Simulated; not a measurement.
**InSb: the order of phases at one pressure**

Aim: bring InSb in several structures (rocksalt, CsCl, zincblende, wurtzite, NiAs) to one pressure and rank them by enthalpy. The pressure is set by scaling the first phase. Methods of the runs shown: PAW.

Method: DFT, PBE, PAW with the program's default frozen-core files, scalar-relativistic.

## 1. The structure to begin with

The structure is cubic, space group Fm-3m (No. 225). The conventional cell has a = 5.895 Å, b = 5.895 Å, c = 5.895 Å, α = 90.00°, β = 90.00°, γ = 90.00°. Around In (site symmetry m-3m) lie 6 Sb at 2.95 Å. Sb (site symmetry m-3m) is surrounded by 6 In at 2.95 Å.

As a file:

```cif
data_structure
_symmetry_space_group_name_H-M 'Fm-3m'
_symmetry_Int_Tables_number 225
_cell_length_a 5.8947
_cell_length_b 5.8947
_cell_length_c 5.8947
_cell_angle_alpha 90.000
_cell_angle_beta 90.000
_cell_angle_gamma 90.000
_cell_volume 204.83
loop_
_atom_site_label
_atom_site_type_symbol
_atom_site_symmetry_multiplicity
_atom_site_Wyckoff_symbol
_atom_site_fract_x
_atom_site_fract_y
_atom_site_fract_z
_atom_site_occupancy
In1 In 4 a 0.00000 0.00000 0.00000 1
Sb1 Sb 4 b 0.50000 0.00000 0.00000 1
```

The file gives the conventional cell by its symmetry; the runs use the cell typed in the input.

Atoms are numbered in the order of the input: In1, Sb2.

## 2. Cell relaxed at zero pressure, PAW

input.yaml

```yaml
crystal:
  lattice:
    - [0.0, 2.9473523161, 2.9473523161]
    - [2.9473523161, 0.0, 2.9473523161]
    - [2.9473523161, 2.9473523161, 0.0]
  atoms:
    - { symbol: In, position: [0.0, 0.0, 0.0] }
    - { symbol: Sb, position: [0.5, 0.5, 0.5] }
kpoints:
  mp_grid: { grid: [12, 12, 12] }
scf:
  occupations: { method: fermi_dirac, width: 0.08 }
hamiltonian:
  xc: pbe
  pseudopotentials: { kind: paw }
output:
  forces: true
  stress: true
relax:
  f_tol: 0.005
  max_steps: 40
  cell: {}
```

Run with:

```bash
$ dft run input.yaml --threads 1 --pin off --max-ram 3584MiB --backend cpu --events-out ev --progress --plain --runs-dir out
```

Standard output:

```text
Engine: dft
Pseudopotentials: kind: paw
Pseudopotential: In, paw, valence charge 13, recommended cutoff 420 eV (normal)
Pseudopotential: Sb, paw, valence charge 15, recommended cutoff 420 eV (normal)
Functional definition: PBE
  parameter kappa = 0.804
  parameter beta = 0.06672455060314922
  exchange = pbe_x(kappa = kappa, mu = beta*pi^2/3)
  correlation = pbe_c(beta = beta)
Crystal: 2 atoms, lattice volume = 51.207 Å³
Basis set: ecut = 420 eV, 965 PW (Γ), exchange–correlation on 60×60×60 points (8 copies of the dense FFT grid, shifted against one another)
Bands: 18, of which v1, the nominal top of the filled ones, is band 14 counted from 1 (13 counted from 0)
Symmetry: 48 space group operations
Space group: Fm-3m (ITA 225), of the structure as read, at distance tolerance 3.7e-5 Å
k-points: 72 of 1728
Non-local potential: In, projectors of the file, l = 0: 2, l = 1: 2, l = 2: 2, l = 3: 2
Non-local potential: Sb, projectors of the file, l = 0: 2, l = 1: 2, l = 2: 2, l = 3: 2
PAW form: soft (Blöchl's): semilocal exchange-correlation on the pseudo side does not see the compensation charge
PAW one-centre angular grid: In, 590 points (default); XC on 64 Gauss nodes
PAW one-centre angular grid: Sb, 590 points (default); XC on 64 Gauss nodes
Initial density: superposition of atomic densities (neutral atoms: chi_scale 0, normalization atom), corrected by the library's trained network
Initial wavefunctions: pseudopotential atomic-orbital guess
Functional: x = pbe(κ = 0.804, μ = 0.2195149727645171), c = pbe(β = 0.06672455060314922)
SCF iter   1: F=—  HF=-12082.155687 eV  |F-HF|=—  |Δ(HF+E_count)|=         —  Δρ=1.39e-3  dr2=1.50e-3  ethr=1.77e-3  ⟨swp⟩=5.5  Hψ=6385  notcnv=0
preconditioner: auto → Kerker (q_TF=auto, 2.467 Å⁻¹)  [metal: Δε(μ)=0.067 eV  Ē_g=14.529 eV  σ=0.080 eV  W_gap=0.20  n_scr=14 (ndim 8)  ℏωp=22.0 eV  f_vac=0.000  D(μ)=1.27/eV (n_scr^D=8)]
SCF iter   2: F=—  HF=-12082.153925 eV  |F-HF|=—  |Δ(HF+E_count)|=   1.76e-3  Δρ=1.18e-3  dr2=1.08e-3  ethr=5.37e-6  ⟨swp⟩=2.0  Hψ=2707  notcnv=0
SCF iter   3: F=—  HF=-12082.153821 eV  |F-HF|=—  |Δ(HF+E_count)|=   1.04e-4  Δρ=4.78e-4  dr2=1.71e-4  ethr=3.85e-6  ⟨swp⟩=3.0  Hψ=2337  notcnv=0
SCF iter   4: F=—  HF=-12082.153841 eV  |F-HF|=—  |Δ(HF+E_count)|=   2.02e-5  Δρ=3.88e-4  dr2=4.53e-5  ethr=6.12e-7  ⟨swp⟩=2.0  Hψ=1594  notcnv=0
SCF iter   5: F=—  HF=-12082.153829 eV  |F-HF|=—  |Δ(HF+E_count)|=   1.24e-5  Δρ=5.41e-5  dr2=1.96e-6  ethr=1.62e-7  ⟨swp⟩=2.0  Hψ=2262  notcnv=0
SCF iter   6: F=—  HF=-12082.153829 eV  |F-HF|=—  |Δ(HF+E_count)|=   6.20e-7  Δρ=2.02e-5  dr2=1.96e-7  ethr=7.01e-9  ⟨swp⟩=2.0  Hψ=2306  notcnv=0
SCF iter   7: F=-12082.153829 eV  HF=-12082.153829 eV  |F-HF|=1.22e-8  |Δ(HF+E_count)|=   6.44e-8  Δρ=7.41e-6  dr2=1.94e-8  ethr=3.57e-10  ⟨swp⟩=4.3  Hψ=4213  notcnv=0
SCF 1 converged in 7 iterations: F = -12082.153829 eV  dr2 = 1.94e-8
relax step   1: F+E_penalty+E_count = -12082.15382949 eV  Δ(F+E_penalty+E_count) = +0.000e0 eV  max|allowed force component| = 3.169e-28 eV/Å  Δτ_max = 0.0000 Å  P = +8.249 GPa  Ω = 51.207 Å³  (7 SCF iters, dr2 threshold 1.00e-7 eV, accepted)
Crystal: 2 atoms, lattice volume = 59.067 Å³
Basis set: ecut = 420 eV, 1139 PW (Γ), exchange–correlation on 60×60×60 points (8 copies of the dense FFT grid, shifted against one another)
Initial density: handed on by an earlier stage of this run
Initial wavefunctions: those handed on with the density
iter 1 solved again at ethr=1.48e-5 eV; its pass at ethr=3.10e-3 eV (dr2=4.16e-3 eV) is discarded
SCF iter   1: F=—  HF=-12082.305830 eV  |F-HF|=—  |Δ(HF+E_count)|=         —  Δρ=2.85e-3  dr2=4.02e-3  ethr=1.48e-5  ⟨swp⟩=1.8  Hψ=9433  notcnv=0
preconditioner: auto → Kerker (q_TF=auto, 2.409 Å⁻¹)  [metal: Δε(μ)=0.026 eV  Ē_g=13.899 eV  σ=0.080 eV  W_gap=0.08  n_scr=14 (ndim 8)  ℏωp=20.5 eV  f_vac=0.007  D(μ)=1.35/eV (n_scr^D=14)]
SCF iter   2: F=—  HF=-12082.306695 eV  |F-HF|=—  |Δ(HF+E_count)|=   8.65e-4  Δρ=1.91e-3  dr2=1.92e-3  ethr=1.43e-5  ⟨swp⟩=1.0  Hψ=1296  notcnv=0
SCF iter   3: F=—  HF=-12082.307695 eV  |F-HF|=—  |Δ(HF+E_count)|=   1.00e-3  Δρ=3.22e-4  dr2=9.18e-5  ethr=6.86e-6  ⟨swp⟩=2.0  Hψ=1541  notcnv=0
SCF iter   4: F=—  HF=-12082.307781 eV  |F-HF|=—  |Δ(HF+E_count)|=   8.56e-5  Δρ=1.22e-4  dr2=1.68e-5  ethr=3.28e-7  ⟨swp⟩=2.0  Hψ=1589  notcnv=0
SCF iter   5: F=—  HF=-12082.307791 eV  |F-HF|=—  |Δ(HF+E_count)|=   9.98e-6  Δρ=3.18e-5  dr2=1.03e-6  ethr=5.99e-8  ⟨swp⟩=2.2  Hψ=1714  notcnv=0
SCF iter   6: F=-12082.307791 eV  HF=-12082.307791 eV  |F-HF|=4.22e-10  |Δ(HF+E_count)|=   5.15e-7  Δρ=6.12e-6  dr2=1.33e-8  ethr=7.14e-10  ⟨swp⟩=5.0  Hψ=4569  notcnv=0
SCF 2 converged in 6 iterations: F = -12082.307791 eV  dr2 = 1.33e-8
relax step   2: F+E_penalty+E_count = -12082.30779147 eV  Δ(F+E_penalty+E_count) = -1.540e-1 eV  max|allowed force component| = 1.107e-28 eV/Å  Δτ_max = 0.0000 Å  P = -0.702 GPa  Ω = 59.067 Å³  energy of the carried Pulay correction = -2.051e-3 eV  (6 SCF iters, dr2 threshold 2.00e-7 eV, accepted)
Crystal: 2 atoms, lattice volume = 58.365 Å³
iter 1 solved again at ethr=1.96e-7 eV; its pass at ethr=3.10e-3 eV (dr2=5.48e-5 eV) is discarded
SCF iter   1: F=—  HF=-12082.309852 eV  |F-HF|=—  |Δ(HF+E_count)|=         —  Δρ=2.22e-4  dr2=2.16e-5  ethr=1.96e-7  ⟨swp⟩=3.0  Hψ=8429  notcnv=0
preconditioner: auto → Kerker (q_TF=auto, 2.414 Å⁻¹)  [metal: Δε(μ)=0.029 eV  Ē_g=13.923 eV  σ=0.080 eV  W_gap=0.09  n_scr=14 (ndim 8)  ℏωp=20.6 eV  f_vac=0.000  D(μ)=1.35/eV (n_scr^D=14)]
SCF iter   2: F=—  HF=-12082.309857 eV  |F-HF|=—  |Δ(HF+E_count)|=   5.49e-6  Δρ=1.47e-4  dr2=1.02e-5  ethr=7.70e-8  ⟨swp⟩=1.0  Hψ=1296  notcnv=0
SCF iter   3: F=—  HF=-12082.309861 eV  |F-HF|=—  |Δ(HF+E_count)|=   4.49e-6  Δρ=2.37e-5  dr2=4.97e-7  ethr=3.66e-8  ⟨swp⟩=1.9  Hψ=1444  notcnv=0
SCF iter   4: F=-12082.309862 eV  HF=-12082.309862 eV  |F-HF|=2.40e-8  |Δ(HF+E_count)|=   4.31e-7  Δρ=7.86e-6  dr2=6.88e-8  ethr=7.14e-10  ⟨swp⟩=4.7  Hψ=4505  notcnv=0
SCF 3 converged in 4 iterations: F = -12082.309862 eV  dr2 = 6.88e-8
relax step   3: F+E_penalty+E_count = -12082.30986195 eV  Δ(F+E_penalty+E_count) = -2.070e-3 eV  max|allowed force component| = 2.873e-29 eV/Å  Δτ_max = 0.0000 Å  P = -0.159 GPa  Ω = 58.365 Å³  energy of the carried Pulay correction = -1.880e-3 eV  (4 SCF iters, dr2 threshold 2.00e-7 eV, accepted)
Crystal: 2 atoms, lattice volume = 58.162 Å³
iter 1 solved again at ethr=2.34e-8 eV; its pass at ethr=3.10e-3 eV (dr2=6.57e-6 eV) is discarded
SCF iter   1: F=—  HF=-12082.310007 eV  |F-HF|=—  |Δ(HF+E_count)|=         —  Δρ=6.56e-5  dr2=2.05e-6  ethr=2.34e-8  ⟨swp⟩=3.1  Hψ=8133  notcnv=0
preconditioner: auto → Kerker (q_TF=auto, 2.415 Å⁻¹)  [metal: Δε(μ)=0.029 eV  Ē_g=13.939 eV  σ=0.080 eV  W_gap=0.09  n_scr=14 (ndim 8)  ℏωp=20.7 eV  f_vac=0.000  D(μ)=1.35/eV (n_scr^D=14)]
SCF iter   2: F=—  HF=-12082.310009 eV  |F-HF|=—  |Δ(HF+E_count)|=   1.91e-6  Δρ=4.40e-5  dr2=1.04e-6  ethr=7.30e-9  ⟨swp⟩=1.0  Hψ=1296  notcnv=0
SCF iter   3: F=-12082.310010 eV  HF=-12082.310010 eV  |F-HF|=4.03e-8  |Δ(HF+E_count)|=   6.10e-7  Δρ=7.92e-6  dr2=5.89e-8  ethr=2.26e-10  ⟨swp⟩=3.5  Hψ=5236  notcnv=0
SCF 4 converged in 3 iterations: F = -12082.310010 eV  dr2 = 5.89e-8
relax step   4: F+E_penalty+E_count = -12082.31001006 eV  Δ(F+E_penalty+E_count) = -1.481e-4 eV  max|allowed force component| = 9.539e-29 eV/Å  Δτ_max = 0.0000 Å  P = +0.005 GPa  Ω = 58.162 Å³  energy of the carried Pulay correction = -1.830e-3 eV  (3 SCF iters, dr2 threshold 6.33e-8 eV, accepted)
Initial wavefunctions: pseudopotential atomic-orbital guess (no wavefunctions were taken with the density)
iter 1 solved again at ethr=4.40e-7 eV; its pass at ethr=3.10e-3 eV (dr2=1.23e-4 eV) is discarded
SCF iter   1: F=—  HF=-12082.311397 eV  |F-HF|=—  |Δ(HF+E_count)|=         —  Δρ=1.53e-4  dr2=2.64e-6  ethr=4.40e-7  ⟨swp⟩=3.0  Hψ=9865  notcnv=0
SCF iter   2: F=—  HF=-12082.311398 eV  |F-HF|=—  |Δ(HF+E_count)|=   1.00e-6  Δρ=7.29e-5  dr2=5.64e-7  ethr=9.42e-9  ⟨swp⟩=2.3  Hψ=2008  notcnv=0
SCF iter   3: F=—  HF=-12082.311400 eV  |F-HF|=—  |Δ(HF+E_count)|=   1.16e-6  Δρ=1.78e-5  dr2=8.41e-8  ethr=2.01e-9  ⟨swp⟩=2.0  Hψ=1944  notcnv=0
SCF iter   4: F=—  HF=-12082.311400 eV  |F-HF|=—  |Δ(HF+E_count)|=   5.45e-8  Δρ=2.27e-6  dr2=4.14e-9  ethr=3.00e-10  ⟨swp⟩=2.3  Hψ=1800  notcnv=0
SCF iter   5: F=—  HF=-12082.311400 eV  |F-HF|=—  |Δ(HF+E_count)|=   2.62e-9  Δρ=7.77e-7  dr2=4.33e-10  ethr=1.48e-11  ⟨swp⟩=2.4  Hψ=1959  notcnv=0
SCF iter   6: F=—  HF=-12082.311400 eV  |F-HF|=—  |Δ(HF+E_count)|=  2.75e-10  Δρ=2.07e-7  dr2=2.04e-11  ethr=1.55e-12  ⟨swp⟩=2.2  Hψ=2306  notcnv=0
SCF iter   7: F=-12082.311400 eV  HF=-12082.311400 eV  |F-HF|=3.64e-12  |Δ(HF+E_count)|=    0.00e0  Δρ=7.25e-8  dr2=1.37e-12  ethr=1.00e-12  ⟨swp⟩=6.0  Hψ=5378  notcnv=0
SCF 5 converged in 7 iterations: F = -12082.311400 eV  dr2 = 1.37e-12
relax step   5: F+E_penalty+E_count = -12082.31139963 eV  Δ(F+E_penalty+E_count) = -1.390e-3 eV  max|allowed force component| = 1.202e-28 eV/Å  Δτ_max = 0.0000 Å  P = -0.012 GPa  Ω = 58.162 Å³  stress off target by 1.18e-2 GPa  SCF on the basis re-selected at this cell (its energy is not comparable with the rows above)  (7 SCF iters)
basis re-selected at this cell: Δ(F+E_penalty+E_count) = -1.390e-3 eV, ΔP = -0.016 GPa vs the last step (what re-selecting the basis moved, of the pressure what is left beyond the Pulay correction that the steps carried, after the strain that the cell walked since its last selection, with what the two solves' SCF thresholds leave and, on support functions, any second-order correction that the steps lacked; it is no measure of the basis error at this ecutwfc). This SCF's stress stands 1.18e-2 GPa from its target on what of the cell is left free (relax.cell.stress_tol is 5.00e-2 GPa) and its largest allowed force component is 1.20e-28 eV/Å (relax.f_tol is 5.00e-3 eV/Å): within both
SCF converged after 7 iterations
Free energy (F): -12082.311400 eV
Harris-Foulkes:  -12082.311400 eV  (|F-HF|=3.64e-12)
Internal energy: -12082.284036 eV  (E = F + TS)
E sigma→0 (E₀):  -12082.297718 eV
Entropy (-TS):   -0.027363 eV (-13.682 meV/atom)
Fermi energy:    9.228985 eV
--- Per-component energies (eV) ---
  E_band       = -206.198307
  E_kinetic    = 448.465959
  E_local      = -2737.230837  (includes V_loc(G=0)·N_el)
  E_nonlocal   = 728.910399
  E_hartree    = 1172.687806
  E_xc         = -353.542319
  E_vxc        = -195.227278  (∫ρ·V_xc dr)
  E_paw        = -8729.380910  (= ΣΔE_a)
  E_vpaw       = -796.492165  (= ΣTr[D̂ρ^β])
  E_aug_tail   = 0.000024  (compensation charges beyond the density's cutoff)
  E_ewald      = -2612.194159
  E_smearing   = -0.027363  (= −TS)
  E_closure    = 0.000000  (closes the sum)
  Σ components = -12082.311400   (vs F -12082.311400, Δ=0.00e0)
--- Forces (eV/Å), atoms counted from 1 ---
  atom   1  In    -0.00000000     0.00000000     0.00000000
  atom   2  Sb     0.00000000     0.00000000     0.00000000
  max |Σ_I F_I| component: 2.31e-28 eV/Å
--- Stress (GPa, compression-positive) ---
       -0.011777       0.000000      -0.000000
        0.000000      -0.011777      -0.000000
       -0.000000      -0.000000      -0.011777
  P = ⅓ Tr σ = -0.0118 GPa (-0.118 kbar)
--- Relaxed structure (4 steps of the walk, 4 accepted, 1 SCFs on fresh bases) ---
  F+E_penalty+E_count = -12082.31139963 eV   max|allowed force component| = 1.202e-28 eV/Å   (the final SCF, on the basis selected at the relaxed cell)
  cell:  # Å, volume = 58.1621 Å³
    - [-9.991706095756197e-34, 3.075175532877351, 3.075175532877351]
    - [3.07517553287735, -2.1082101786105503e-33, 3.075175532877351]
    - [3.07517553287735, 3.075175532877351, -1.0564935449456947e-33]
  atoms:
    - { symbol: In, position: [2.4395245928930295e-33, -1.9167693229874237e-33, -1.2197622964466093e-33] }
    - { symbol: Sb, position: [0.5, 0.49999999999999994, 0.5] }
```

Wall time 15 s (1 thread of Arm Neoverse V1, shared host); peak memory 0.38 GiB.

Relaxation path:

```
step  energy from step 1 (eV/cell)  largest force component (eV/Å)  pressure (GPa)  volume (Å³)
   1                        0.0000                          0.0000            8.25        51.21
   2                       -0.1540                          0.0000           -0.70        59.07
   3                       -0.1560                          0.0000           -0.16        58.36
   4                       -0.1562                          0.0000            0.00        58.16
   5                       -0.1576                          0.0000           -0.01        58.16
```

Step 1 is the start. Step 5 repeats the geometry before on a plane-wave basis chosen anew for that cell, so the energy can jump there without any move; the table keeps such jumps.

| input's cell | before | after | change |
| --- | --- | --- | --- |
| a (Å) | 4.168 | 4.349 | +4.3 % |
| b (Å) | 4.168 | 4.349 | +4.3 % |
| c (Å) | 4.168 | 4.349 | +4.3 % |
| volume (Å³/atom) | 25.60 | 29.08 | +13.6 % |

## 3. Volume scaled by 1, to set the pressure, PAW

input.yaml

```yaml
crystal:
  lattice:
    - [0.0, 3.0751755329, 3.0751755329]
    - [3.0751755329, 0.0, 3.0751755329]
    - [3.0751755329, 3.0751755329, 0.0]
  atoms:
    - { symbol: In, position: [0.0, 0.0, 0.0] }
    - { symbol: Sb, position: [0.5, 0.5, 0.5] }
kpoints:
  mp_grid: { grid: [11, 11, 11] }
scf:
  occupations: { method: fermi_dirac, width: 0.08 }
hamiltonian:
  xc: pbe
  pseudopotentials: { kind: paw }
output:
  forces: true
  stress: true
  eigenvalues: true
  write_density: true
  write_potential: true
  elf: true
  volumetric_format: npy
```

Run with:

```bash
$ dft run input.yaml --threads 1 --pin off --max-ram 3584MiB --backend cpu --events-out ev --progress --plain --runs-dir out
```

Standard output, cut to the lines that bear on the results:

```text
[...]
Pseudopotentials: kind: paw
Pseudopotential: In, paw, valence charge 13, recommended cutoff 420 eV (normal)
Pseudopotential: Sb, paw, valence charge 15, recommended cutoff 420 eV (normal)
Functional definition: PBE
[...]
Crystal: 2 atoms, lattice volume = 58.162 Å³
Basis set: ecut = 420 eV, 1139 PW (Γ), exchange–correlation on 60×60×60 points (8 copies of the dense FFT grid, shifted against one another)
[...]
--- Stress (GPa, compression-positive) ---
       -0.017510       0.000000      -0.000000
        0.000000      -0.017510      -0.000000
        0.000000      -0.000000      -0.017510
  P = ⅓ Tr σ = -0.0175 GPa (-0.175 kbar)
--- Band table (eV; the first three rows and the last of 56) ---
  k-point 0: bands = ["-19.3922", "-19.3922", "-19.3815", "-19.3815", "-19.3815", "-5.1655", "-5.1655", "-5.1409", "-5.1409", "-5.1409", "-1.6398", "8.7075", "9.2041", "9.2041", "9.2041", "15.2602", "15.2602", "15.2602"]
[...]
```

It took 4.3 s on 1 thread of Arm Neoverse V1, shared host; peak memory 0.35 GiB.

Result: pressure -0.02 GPa; no gap.

The fields are shown in the conventional cell of this run's space group, carried over from its grid by interpolation.

Density in a lattice plane of the grid's cell (edges 6.15 and 6.15 Å, at 0.000 of the third edge), which holds In and Sb.

Values in e/Å³, 12 rows by 12 columns:
```
 4.84  1.93  0.31  0.17  0.37  1.78  5.66  1.78  0.37  0.17  0.31  1.94
 0.50  0.31  0.13  0.09  0.17  0.37  0.55  0.37  0.17  0.09  0.13  0.31
 0.23  0.17  0.09  0.06  0.09  0.17  0.23  0.17  0.09  0.06  0.09  0.17
 0.55  0.37  0.17  0.09  0.13  0.31  0.50  0.31  0.13  0.09  0.17  0.37
 5.66  1.78  0.37  0.17  0.31  1.93  4.84  1.94  0.31  0.17  0.37  1.78
23.11  5.66  0.55  0.23  0.50  4.84 13.02  4.84  0.50  0.23  0.55  5.66
 5.66  1.78  0.37  0.17  0.31  1.94  4.84  1.93  0.31  0.17  0.37  1.78
 0.55  0.37  0.17  0.09  0.13  0.31  0.50  0.31  0.13  0.09  0.17  0.37
 0.23  0.17  0.09  0.06  0.09  0.17  0.23  0.17  0.09  0.06  0.09  0.17
 0.50  0.31  0.13  0.09  0.17  0.37  0.55  0.37  0.17  0.09  0.13  0.31
 4.84  1.94  0.31  0.17  0.37  1.78  5.66  1.78  0.37  0.17  0.31  1.93
13.02  4.84  0.50  0.23  0.55  5.66 23.11  5.66  0.55  0.23  0.50  4.84
```
Columns run along the first of these edges and rows up along the second, over one cell in 12 and 12 even steps from the bottom left corner. Atoms in the plane (fractional): In at (0.00, 0.00), In at (0.50, 0.50), Sb at (0.00, 0.50), Sb at (0.50, 0.00).

ELF in the same plane.

Values, 12 rows by 12 columns:
```
0.08 0.23 0.24 0.44 0.46 0.26 0.08 0.26 0.46 0.44 0.24 0.23
0.25 0.24 0.24 0.25 0.48 0.46 0.42 0.46 0.48 0.25 0.24 0.24
0.50 0.44 0.25 0.12 0.25 0.44 0.50 0.44 0.25 0.12 0.25 0.44
0.42 0.46 0.48 0.25 0.24 0.24 0.25 0.24 0.24 0.25 0.48 0.46
0.08 0.26 0.46 0.44 0.24 0.23 0.08 0.23 0.24 0.44 0.46 0.26
0.00 0.08 0.42 0.50 0.25 0.08 0.00 0.08 0.25 0.50 0.42 0.08
0.08 0.26 0.46 0.44 0.24 0.23 0.08 0.23 0.24 0.44 0.46 0.26
0.42 0.46 0.48 0.25 0.24 0.24 0.25 0.24 0.24 0.25 0.48 0.46
0.50 0.44 0.25 0.12 0.25 0.44 0.50 0.44 0.25 0.12 0.25 0.44
0.25 0.24 0.24 0.25 0.48 0.46 0.42 0.46 0.48 0.25 0.24 0.24
0.08 0.23 0.24 0.44 0.46 0.26 0.08 0.26 0.46 0.44 0.24 0.23
0.00 0.08 0.25 0.50 0.42 0.08 0.00 0.08 0.42 0.50 0.25 0.08
```
Columns run along the first of these edges and rows up along the second, over one cell in 12 and 12 even steps from the bottom left corner. Atoms in the plane (fractional): In at (0.00, 0.00), In at (0.50, 0.50), Sb at (0.00, 0.50), Sb at (0.50, 0.00).

Both are smooth fields of the valence electrons: close to the nuclei they are not physical.

Outside the cores ELF peaks at 0.57 on the Sb–In line, 1.3 Å from Sb.

## 4. Rocksalt relaxed under pressure, PAW

Edit input.yaml of step 3 so:

```diff
@@ -19,5 +19,5 @@
   eigenvalues: true
-  write_density: true
-  write_potential: true
-  elf: true
-  volumetric_format: npy
+relax:
+  f_tol: 0.005
+  max_steps: 40
+  cell: { p_target: -0.018, stress_tol: 0.03 }
```

Run with:

```bash
$ dft run input.yaml --threads 1 --pin off --max-ram 3584MiB --backend cpu --events-out ev --progress --plain --runs-dir out
```

Standard output, cut to the lines that bear on the results:

```text
[...]
Pseudopotentials: kind: paw
Pseudopotential: In, paw, valence charge 13, recommended cutoff 420 eV (normal)
Pseudopotential: Sb, paw, valence charge 15, recommended cutoff 420 eV (normal)
Functional definition: PBE
[...]
Crystal: 2 atoms, lattice volume = 58.162 Å³
Basis set: ecut = 420 eV, 1139 PW (Γ), exchange–correlation on 60×60×60 points (8 copies of the dense FFT grid, shifted against one another)
[...]
--- Relaxed structure (1 steps of the walk, 1 accepted, 1 SCFs on fresh bases) ---
  F+E_penalty+E_count = -12082.30951159 eV   max|allowed force component| = 4.976e-29 eV/Å   (the final SCF, on the basis selected at the relaxed cell)
  cell:  # Å, volume = 58.1621 Å³
    - [0.0, 3.0751755329, 3.0751755329]
    - [3.0751755329, 0.0, 3.0751755329]
    - [3.0751755329, 3.0751755329, 0.0]
  atoms:
    - { symbol: In, position: [0.0, 0.0, 0.0] }
    - { symbol: Sb, position: [0.5, 0.5, 0.5] }
```

It took 7.6 s on 1 thread of Arm Neoverse V1, shared host; peak memory 0.37 GiB.

The steps of the relaxation:

```
step  energy from step 1 (eV/cell)  largest force component (eV/Å)  pressure (GPa)  volume (Å³)
   1                        0.0000                          0.0000           -0.02        58.16
   2                        0.0000                          0.0000           -0.02        58.16
```

Step 1 is the start. Step 2 repeats the geometry before on a plane-wave basis chosen anew for that cell, so the energy can jump there without any move; the table keeps such jumps.

| input's cell | before | after | change |
| --- | --- | --- | --- |
| a (Å) | 4.349 | 4.349 | +0.0 % |
| b (Å) | 4.349 | 4.349 | +0.0 % |
| c (Å) | 4.349 | 4.349 | +0.0 % |
| volume (Å³/atom) | 29.08 | 29.08 | +0.0 % |

In short: pressure -0.02 GPa; no gap.

(Part 1 of 3 ends here.)
